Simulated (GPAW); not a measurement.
The system is TiSe.

```
Se Ti
1.0
     3.55900    0.00000    0.00000
    -1.77950    3.08218    0.00000
     0.00000    0.00000    6.22000
Se Ti
2 2
Cartesian
  1.7795 1.0274 4.6650
  0.0000 2.0548 1.5550
  0.0000 0.0000 3.1100
  0.0000 0.0000 0.0000
```

Base run:

```yaml
Program: GPAW 26.7.0
Functional: PBEsol
Potentials_or_basis: PAW data sets generated in the run's folder for this functional
Cutoff: 600 eV
Basis: pw
k_mesh: 7 × 7 × 4
Occupations: fermi-dirac, width 0.05 eV
Spin: no spin polarisation
```

Its results: pressure -0.7 GPa.

Q: The run is repeated on the same cell with these changes: functional from PBEsol to LDA; potentials or basis from PAW data sets generated in the run's folder for this functional to the program's PAW data sets (release 1.2.1) made for this functional. What comes out?

A: Pressure -4.1 GPa.

Not every run made on this cell is shown here.

Wall-clock times with 4 atoms in the input: PBEsol band structure, 2.2 min; LDA band structure, 2.3 min. They ran on one thread of Arm Neoverse V2. This isn't a like-for-like benchmark. The hosts were shared, so the times are rough.
